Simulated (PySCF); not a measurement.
# ReH4O4+: ligand-field states

Aim: compute the ligand-field states of ReH4O4+.

Programs: PySCF 2.14.0, with routines of our own; each step states its level. All values are computed. Atoms count from 0.

## Step 1: The starting structure

9 atoms, charge 1, states of the metal's open shell are computed; geometry from: model geometry, bond lengths from ionic radii.

## Step 2: Ligand-field states: state-averaged CASSCF

What the job is given:

```
{"job": {"kind": "lf", "basis": {"metal": "x2c-TZVPall", "ligand": "x2c-SVPall"}, "nevpt": true}, "charge": 1, "metal": "Re", "open_shell": "d2"}
Re     0.000000     0.000000     0.000000
O      1.033457     1.033457     1.033457
H      0.779541     1.910911     1.345226
O     -1.033457    -1.033457     1.033457
H     -0.779541    -1.910911     1.345226
O     -1.033457     1.033457    -1.033457
H     -1.910911     0.779541    -1.345226
O      1.033457    -1.033457    -1.033457
H      1.910911    -0.779541    -1.345226
```

Level: state-averaged CASSCF of the metal d shell, SC-NEVPT2 on the averaged canonical orbitals, state-interaction spin-orbit coupling.

On the command line:

```console
OMP_NUM_THREADS=1 python lf_run.py task.json out
```

One launch serves the whole session: the jobs run in the order shown.

Standard output:

```text
basis functions 157, electrons 110, active (2e, 5o)
stage 1: DIIS on the effective Fock matrix, level shift 0.30
cycle   1  E = -16991.4377270471  dE = -1.699e+04  max|g| = 1.158e+00
cycle   2  E = -16991.6887864261  dE = -2.511e-01  max|g| = 3.374e-01
cycle   3  E = -16991.7224974124  dE = -3.371e-02  max|g| = 2.080e-01
cycle   4  E = -16991.7616500108  dE = -3.915e-02  max|g| = 1.151e-01
cycle   5  E = -16991.7740685775  dE = -1.242e-02  max|g| = 2.788e-02
cycle   6  E = -16991.7749787107  dE = -9.101e-04  max|g| = 8.254e-03
cycle   7  E = -16991.7750978922  dE = -1.192e-04  max|g| = 3.751e-03
cycle   8  E = -16991.7751223119  dE = -2.442e-05  max|g| = 1.864e-03
cycle   9  E = -16991.7751282073  dE = -5.895e-06  max|g| = 9.196e-04
cycle  10  E = -16991.7751294607  dE = -1.253e-06  max|g| = 4.948e-04
cycle  11  E = -16991.7751297149  dE = -2.541e-07  max|g| = 2.611e-04
cycle  12  E = -16991.7751297708  dE = -5.595e-08  max|g| = 1.353e-04
cycle  13  E = -16991.7751297847  dE = -1.390e-08  max|g| = 6.748e-05
cycle  14  E = -16991.7751297875  dE = -2.761e-09  max|g| = 3.322e-05
cycle  15  E = -16991.7751297882  dE = -6.912e-10  max|g| = 1.619e-05
cycle  16  E = -16991.7751297883  dE = -1.783e-10  max|g| = 8.284e-06
converged average energy = -16991.7751297883

 mult deg   label        CASSCF/cm-1   NEVPT2/cm-1
   1   1   1A                  0.0           0.0
   3   1   3B              -3523.8         469.2
   1   1   1B               5620.1        8015.0
   3   2   3E              11798.3       13224.3
   1   2   1E              20480.6       19473.7
   3   1   3A              19213.4       19921.1
   1   1   1A              18991.0       22619.3
   1   1   1A              24112.1       23962.7
   3   2   3E              24433.2       26809.9
   3   1   3B              23145.3       27830.6
   1   2   1E              30204.9       31230.0
   1   1   1B              32960.3       34299.8
   3   1   3A              36625.1       36351.3
   1   1   1B              40824.6       39623.8
   3   2   3E              39923.9       40129.8
   1   1   1B              46427.6       43474.7
   1   1   1A              44683.9       43894.7
   1   2   1E              48862.2       46734.7
   1   1   1A              59747.5       54288.6

spin-orbit levels / cm-1
      0.00  x1  1A 0.93 3E 0.03 3A 0.03
    452.10  x1  3B 0.92 3E 0.07
    571.52  x2  3B 0.94 3E 0.03
   7130.68  x1  1B 0.80 3E 0.17
  14520.94  x1  3E 0.91 3B 0.07
  14556.76  x2  3E 0.95 3B 0.03
  14557.70  x1  3E 0.99
  14697.54  x1  3E 0.93 1A 0.04
  15094.85  x1  3E 0.82 1B 0.17
  20460.64  x2  1E 0.92
  20981.91  x2  3A 0.95
  21100.45  x1  3A 0.86 3E 0.04 1A 0.03
  21205.99  x1  1A 0.64 3E 0.26 3A 0.07
  24910.44  x1  1A 0.96
  27176.46  x1  3E 0.73 3B 0.19 1B 0.04
  27479.44  x2  3E 0.75 3B 0.19
  27650.57  x1  3E 0.97
  28105.58  x1  3E 0.98
  28955.39  x2  3B 0.75 3E 0.19
  29042.41  x1  3B 0.74 3E 0.19 3E 0.04
  29301.36  x1  3E 0.58 1A 0.31 3A 0.07
  31727.44  x2  1E 0.88 3A 0.11
  34284.66  x1  1B 0.83 3E 0.16
  38492.79  x1  3A 0.88 3E 0.07
  38942.30  x2  3A 0.83 1E 0.11 3E 0.03
  41544.49  x1  1B 0.78 3E 0.16 3E 0.05
  41611.81  x1  3E 0.93
  41672.63  x1  3E 0.97
  42217.40  x2  3E 0.94
  42759.56  x1  3E 0.78 1B 0.16 3B 0.04
```

Run time: 19 s. Hardware: 1 thread of Intel Xeon Platinum 8488C, shared host; peak memory 0.4 GiB.

Warnings kept with the result: strongly covalent, metal-shell active space is small for this complex.

Key values:

```tsv
quantity	value
spin-orbit constant ζ	2270 cm⁻¹
```

Powder susceptibility:

```tsv
T (K)	χT (cm³ K/mol)	μ(eff)
2	0.000	0.03
5	0.000	0.05
10	0.001	0.07
20	0.001	0.10
30	0.002	0.12
50	0.003	0.15
75	0.004	0.19
100	0.007	0.24
150	0.021	0.41
200	0.051	0.64
250	0.092	0.86
300	0.136	1.04
```

## Step 3: Ligand-field states: state-averaged CASSCF (bond length × 0.92)

What the job is given:

```
{"job": {"kind": "lf", "basis": {"metal": "x2c-TZVPall", "ligand": "x2c-SVPall"}, "nevpt": true, "reuse": true}, "charge": 1, "metal": "Re", "open_shell": "d2"}
Re     0.000000     0.000000     0.000000
O      0.950780     0.950780     0.950781
H      0.696864     1.828235     1.262550
O     -0.950780    -0.950780     0.950781
H     -0.696864    -1.828235     1.262550
O     -0.950780     0.950780    -0.950781
H     -1.828235     0.696864    -1.262550
O      0.950780    -0.950780    -0.950781
H      1.828235    -0.696864    -1.262550
```

With the program's defaults for keys left out, this is: state-averaged CASSCF of the metal d shell, SC-NEVPT2 on the averaged canonical orbitals, state-interaction spin-orbit coupling.

Standard output:

```text
basis functions 157, electrons 110, active (2e, 5o)
start from the orbitals of the previous structure
stage 1: DIIS on the effective Fock matrix, level shift 0.30
cycle   1  E = -16984.3542312838  dE = -1.698e+04  max|g| = 8.371e+01
cycle   2  E = -16990.2081968422  dE = -5.854e+00  max|g| = 6.397e-01
cycle   3  E = -16991.3236185734  dE = -1.115e+00  max|g| = 4.837e-01
cycle   4  E = -16991.5868393601  dE = -2.632e-01  max|g| = 1.021e-01
cycle   5  E = -16991.6052279158  dE = -1.839e-02  max|g| = 1.801e-02
cycle   6  E = -16991.6061607692  dE = -9.329e-04  max|g| = 8.457e-03
cycle   7  E = -16991.6063563195  dE = -1.956e-04  max|g| = 5.302e-03
cycle   8  E = -16991.6063994323  dE = -4.311e-05  max|g| = 3.126e-03
cycle   9  E = -16991.6064104269  dE = -1.099e-05  max|g| = 1.769e-03
cycle  10  E = -16991.6064130980  dE = -2.671e-06  max|g| = 9.754e-04
cycle  11  E = -16991.6064138185  dE = -7.205e-07  max|g| = 5.172e-04
cycle  12  E = -16991.6064140102  dE = -1.917e-07  max|g| = 2.619e-04
cycle  13  E = -16991.6064140571  dE = -4.689e-08  max|g| = 1.301e-04
cycle  14  E = -16991.6064140682  dE = -1.108e-08  max|g| = 6.403e-05
cycle  15  E = -16991.6064140708  dE = -2.623e-09  max|g| = 3.102e-05
cycle  16  E = -16991.6064140714  dE = -6.294e-10  max|g| = 1.482e-05
cycle  17  E = -16991.6064140716  dE = -1.455e-10  max|g| = 7.022e-06
converged average energy = -16991.6064140716

 mult deg   label        CASSCF/cm-1   NEVPT2/cm-1
   1   1   1A                  0.0           0.0
   3   1   3B                 28.1        3740.1
   1   1   1B               8587.4       10791.8
   3   2   3E              18002.7       18451.2
   1   2   1E              25994.1       23948.6
   3   1   3A              26434.5       26066.9
   1   1   1A              24656.7       27893.9
   1   1   1A              30474.7       29481.5
   3   2   3E              32978.1       34119.8
   3   1   3B              33454.3       36951.5
   1   2   1E              38086.8       37958.5
   1   1   1B              43011.5       42932.5
   3   1   3A              48085.5       45722.1
   1   1   1B              51105.1       47898.9
   3   2   3E              52577.8       50856.6
   1   1   1B              57935.1       52538.0
   1   1   1A              56003.8       52935.8
   1   2   1E              61948.7       57351.3
   1   1   1A              71295.3       64382.4

spin-orbit levels / cm-1
      0.00  x1  1A 0.97
   3616.87  x1  3B 0.95 3E 0.04
   3690.00  x2  3B 0.96
  10211.41  x1  1B 0.90 3E 0.09
  18664.57  x1  3E 0.99
  18716.46  x1  3E 0.97
  19191.89  x2  3E 0.96
  19860.88  x1  3E 0.95 3B 0.04
  20164.10  x1  3E 0.91 1B 0.09
  24570.06  x2  1E 0.91 3A 0.05
  26723.60  x1  3A 0.49 1A 0.37 3E 0.11
  26828.03  x2  3A 0.94 1E 0.06
  26859.02  x1  3A 0.47 1A 0.43 3E 0.08
  30111.09  x1  1A 0.99
  33918.36  x1  3E 0.97
  33945.77  x1  3E 0.94 1B 0.04
  34499.35  x2  3E 0.92 1E 0.03 3A 0.03
  35389.25  x1  3E 1.00
  36185.76  x1  3E 0.74 1A 0.19 3A 0.04
  37288.25  x2  3B 0.88 1E 0.06
  37331.58  x1  3B 0.94 3E 0.04
  38496.15  x2  1E 0.85 3B 0.07 3A 0.04
  43036.51  x1  1B 0.91 3E 0.08
  46706.50  x1  3A 0.88 3E 0.05 3E 0.03
  47242.27  x2  3A 0.90 1E 0.05
  49043.59  x1  1B 0.90 3E 0.05 3E 0.04
  51273.29  x1  3E 0.99
  51350.96  x1  3E 0.90 1A 0.05 3A 0.04
  52230.75  x2  3E 0.94
  52941.99  x1  3E 0.65 1B 0.28 1B 0.06
```

It took 13 s on 1 thread of Intel Xeon Platinum 8488C, shared host; peak memory 0.4 GiB.

Warnings kept with the result: an active orbital is not mainly the metal shell.

An active orbital is only 54 % metal, under the run's own bar for a metal shell, so levels, ζ, ground spin and magnetism of this run may not be those of the metal's shell and are not read here.

## Step 4: Ligand-field states: state-averaged CASSCF (bond length × 0.96)

What the job is given:

```
{"job": {"kind": "lf", "basis": {"metal": "x2c-TZVPall", "ligand": "x2c-SVPall"}, "nevpt": true, "reuse": true}, "charge": 1, "metal": "Re", "open_shell": "d2"}
Re     0.000000     0.000000     0.000000
O      0.992119     0.992119     0.992119
H      0.738202     1.869573     1.303888
O     -0.992119    -0.992119     0.992119
H     -0.738202    -1.869573     1.303888
O     -0.992119     0.992119    -0.992119
H     -1.869573     0.738202    -1.303888
O      0.992119    -0.992119    -0.992119
H      1.869573    -0.738202    -1.303888
```

Level: state-averaged CASSCF of the metal d shell, SC-NEVPT2 on the averaged canonical orbitals, state-interaction spin-orbit coupling.

Standard output:

```text
basis functions 157, electrons 110, active (2e, 5o)
start from the orbitals of the previous structure
stage 1: DIIS on the effective Fock matrix, level shift 0.30
cycle   1  E = -16989.3722487809  dE = -1.699e+04  max|g| = 4.208e+01
cycle   2  E = -16991.6551667179  dE = -2.283e+00  max|g| = 2.810e-01
cycle   3  E = -16991.7153493934  dE = -6.018e-02  max|g| = 6.181e-02
cycle   4  E = -16991.7197355616  dE = -4.386e-03  max|g| = 2.578e-02
cycle   5  E = -16991.7208332700  dE = -1.098e-03  max|g| = 9.089e-03
cycle   6  E = -16991.7209947033  dE = -1.614e-04  max|g| = 5.188e-03
cycle   7  E = -16991.7210336625  dE = -3.896e-05  max|g| = 2.953e-03
cycle   8  E = -16991.7210427325  dE = -9.070e-06  max|g| = 1.808e-03
cycle   9  E = -16991.7210452624  dE = -2.530e-06  max|g| = 9.952e-04
cycle  10  E = -16991.7210457722  dE = -5.098e-07  max|g| = 5.405e-04
cycle  11  E = -16991.7210458910  dE = -1.189e-07  max|g| = 2.848e-04
cycle  12  E = -16991.7210459191  dE = -2.801e-08  max|g| = 1.442e-04
cycle  13  E = -16991.7210459254  dE = -6.337e-09  max|g| = 7.164e-05
cycle  14  E = -16991.7210459268  dE = -1.386e-09  max|g| = 3.490e-05
cycle  15  E = -16991.7210459271  dE = -3.201e-10  max|g| = 1.676e-05
cycle  16  E = -16991.7210459272  dE = -5.821e-11  max|g| = 8.005e-06
converged average energy = -16991.7210459272

 mult deg   label        CASSCF/cm-1   NEVPT2/cm-1
   1   1   1A                  0.0           0.0
   3   1   3B              -1954.7        1871.3
   1   1   1B               6928.3        9195.7
   3   2   3E              14732.4       15692.8
   1   2   1E              23118.0       21607.5
   3   1   3A              22630.4       22805.3
   1   1   1A              21498.9       24872.5
   1   1   1A              27132.0       26581.5
   3   2   3E              28431.1       30145.3
   3   1   3B              27891.9       31959.7
   1   2   1E              33901.9       34318.5
   1   1   1B              37649.2       38256.1
   3   1   3A              42032.3       40794.3
   1   1   1B              45692.7       43553.6
   3   2   3E              45854.1       45171.0
   1   1   1B              51881.0       47817.6
   1   1   1A              50073.2       48225.6
   1   2   1E              55018.2       51774.9
   1   1   1A              65155.1       59052.3

spin-orbit levels / cm-1
      0.00  x1  1A 0.95
   1790.57  x1  3B 0.94 3E 0.05
   1884.72  x2  3B 0.95
   8479.64  x1  1B 0.85 3E 0.12
  16512.34  x1  3E 0.99
  16609.23  x1  3E 0.95
  16756.33  x2  3E 0.96
  16989.81  x1  3E 0.93 3B 0.05
  17406.94  x1  3E 0.87 1B 0.12
  22390.29  x2  1E 0.92 3A 0.05
  23594.92  x1  1A 0.61 3E 0.22 3A 0.14
  23677.51  x2  3A 0.94 1E 0.05
  23736.42  x1  3A 0.81 1A 0.13
  27350.43  x1  1A 0.98
  30445.87  x1  3E 0.92 1B 0.05
  30506.68  x1  3E 0.97
  30812.14  x2  3E 0.93 3A 0.03
  31353.08  x1  3E 0.99
  32346.81  x1  3E 0.67 1A 0.25 3A 0.05
  32562.17  x1  3B 0.93 3E 0.05
  32601.12  x2  3B 0.94
  34753.16  x2  1E 0.91 3A 0.07
  38299.64  x1  1B 0.87 3E 0.12
  42414.16  x1  3A 0.89 3E 0.05 3E 0.04
  42832.78  x2  3A 0.87 1E 0.08
  45106.28  x1  1B 0.88 3E 0.07 3E 0.04
  46178.32  x1  3E 0.98
  46213.77  x1  3E 0.93
  46903.15  x2  3E 0.94
  47633.45  x1  3E 0.87 1B 0.07 3B 0.04
```

Run time: 12 s. Hardware: 1 thread of Intel Xeon Platinum 8488C, shared host; peak memory 0.41 GiB.

Warnings kept with the result: an active orbital is not mainly the metal shell.

An active orbital is only 59 % metal, under the run's own bar for a metal shell, so levels, ζ, ground spin and magnetism of this run may not be those of the metal's shell and are not read here.

[end of part 1 of 2]
